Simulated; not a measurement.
# AlBHSeCl: geometry optimisation

The task: find the minimum of AlBHSeCl nearest to the start.

Computed with an electronic-structure code. Level: RHF-MP2, frozen core/def2-TZVP.

## 1. The system as given

SMILES `[Cl][AlH][B]=[Se]`, 5 atoms, charge 0, spin multiplicity 1.

Atoms are counted from 1 here; the program's logs count them from 0.

Bond lengths: Cl1–Al2 2.118 Å, Al2–B3 2.095 Å, Al2–H5 1.589 Å, B3–Se4 1.755 Å. Angles: Cl1–Al2–B3 117.1°, Cl1–Al2–H5 117.7°, B3–Al2–H5 125.2°, Al2–B3–Se4 179.8°.

As a file:

```csv
atom,x (Å),y (Å),z (Å)
Cl1,-1.5270,1.1654,1.6132
Al2,0.0208,0.7918,0.2161
B3,0.2004,-1.1657,-0.5095
Se4,0.3562,-2.8035,-1.1204
H5,0.9495,2.0120,-0.1993
```

## 2. Relaxation

input.yaml reads:

```yaml
crystal:
  periodic: [false, false, false]
  atoms:
    - { symbol: Cl, position_ang: [-1.526958, 1.165367, 1.613198] }
    - { symbol: Al, position_ang: [0.02081, 0.791814, 0.216107] }
    - { symbol: B, position_ang: [0.20045, -1.165728, -0.509524] }
    - { symbol: Se, position_ang: [0.35619, -2.803487, -1.120449] }
    - { symbol: H, position_ang: [0.949508, 2.012034, -0.199331] }
basis:
  gaussian: { orbitals: def2-TZVP }
hamiltonian:
  xc: hf
output:
  forces: true
correlation:
  method: mp2
relax:
  f_tol: 0.003
  max_steps: 120
```

Run with:

```console
$ dft run input.yaml --threads 1 --pin off --max-ram 2560MiB --backend cpu --events-out ev --progress --plain --runs-dir out
```

Log, cut to the lines that bear on the results:

```text
Warning: RAYON_NUM_THREADS=1 ignored (pool sized by the plan → 1); use --threads N
[...]
Functional definition: HF
[...]
1113 factors; integrals over basis functions are off by at most 2.6e-4 eV
[...]
mean field -85080.15601588 eV, -3126.6380641826 hartree, gradient 2.7e-6 eV, S^2 0.000000; 0 other end points of the search recorded, 0 dependent functions left out
20 core orbitals not correlated: weight in the atoms' cores, before any rotation towards them, 1.000 or more for the frozen orbitals, at most 0.000 for the correlated occupied ones
reference -85080.15601588 eV, -3126.6380641826 hartree; 15, 15 occupied and 124, 124 virtual orbitals, 1113 factors
second order -16.45850790 eV of doubles, -0.00000000 eV of singles
[...]
relax step   1: F+E_penalty+E_count = -85096.61452378 eV  Δ(F+E_penalty+E_count) = +0.000e0 eV  max|allowed force component| = 5.805e-1 eV/Å  Δτ_max = 0.0000 Å  (67 SCF iters, accepted)
[...]
relax step   3: F+E_penalty+E_count = -85096.62682516 eV  Δ(F+E_penalty+E_count) = -5.428e-4 eV  max|allowed force component| = 3.078e-3 eV/Å  Δτ_max = 0.0033 Å  (66 SCF iters, accepted)
[...]
relax step   4: F+E_penalty+E_count = -85096.62682673 eV  Δ(F+E_penalty+E_count) = -1.566e-6 eV  max|allowed force component| = 5.032e-4 eV/Å  Δτ_max = 0.0009 Å  (66 SCF iters, accepted)
[...]
1113 factors; integrals over basis functions are off by at most 2.6e-4 eV
[...]
mean field -85080.17864367 eV, -3126.6388957386 hartree, gradient 1.4e-6 eV, S^2 0.000000; 1 other end points of the search recorded, 0 dependent functions left out
20 core orbitals not correlated: weight in the atoms' cores, before any rotation towards them, 1.000 or more for the frozen orbitals, at most 0.000 for the correlated occupied ones
reference -85080.17864367 eV, -3126.6388957386 hartree; 15, 15 occupied and 124, 124 virtual orbitals, 1113 factors
second order -16.44818305 eV of doubles, -0.00000000 eV of singles
[...]
Total energy: -85096.62682673 eV, -3127.2433553168 hartree
Atom 0 at    -1.517344     1.157212     1.603014 Å, force     0.000503     0.000217    -0.000355 eV/Å
Atom 1 at     0.018522     0.796772     0.218747 Å, force    -0.000242    -0.000334     0.000118 eV/Å
Atom 2 at     0.198590    -1.161175    -0.506520 Å, force    -0.000445     0.000232     0.000406 eV/Å
Atom 3 at     0.356423    -2.781971    -1.114253 Å, force     0.000307    -0.000354    -0.000341 eV/Å
Atom 4 at     0.943810     1.989162    -0.200987 Å, force    -0.000122     0.000239     0.000172 eV/Å
Dipole moment:     0.160039     0.106716    -0.101839 e Å
Checks for a lower state left out: cluster_reference
```

Wall time 80 s (1 thread of Arm Neoverse V1, shared host); peak memory 0.44 GiB.

Relaxation path:

```csv
step,energy from step 1 (eV),largest force component (eV/Å)
1,0.0000,0.5805
2,-0.0118,0.1724
3,-0.0123,0.0031
4,-0.0123,0.0005
```

Bond lengths before and after, largest changes first:

```csv
bond,before (Å),after (Å),change (Å)
Al2–H5,1.589,1.567,-0.022
Cl1–Al2,2.118,2.099,-0.019
B3–Se4,1.755,1.738,-0.017
Al2–B3,2.095,2.096,+0.000
```

## 3. Results

| quantity | value |
| --- | --- |
| energy gained | 0.0123 eV |
| root mean square move | 0.017 Å |
| dipole moment | 1.05 D |

In words: Bond lengths: Cl1–Al2 2.099 Å, Al2–B3 2.096 Å, Al2–H5 1.567 Å, B3–Se4 1.738 Å. Angles: Cl1–Al2–B3 116.8°, Cl1–Al2–H5 118.6°, B3–Al2–H5 124.6°, Al2–B3–Se4 179.6°. No frequencies were computed here.
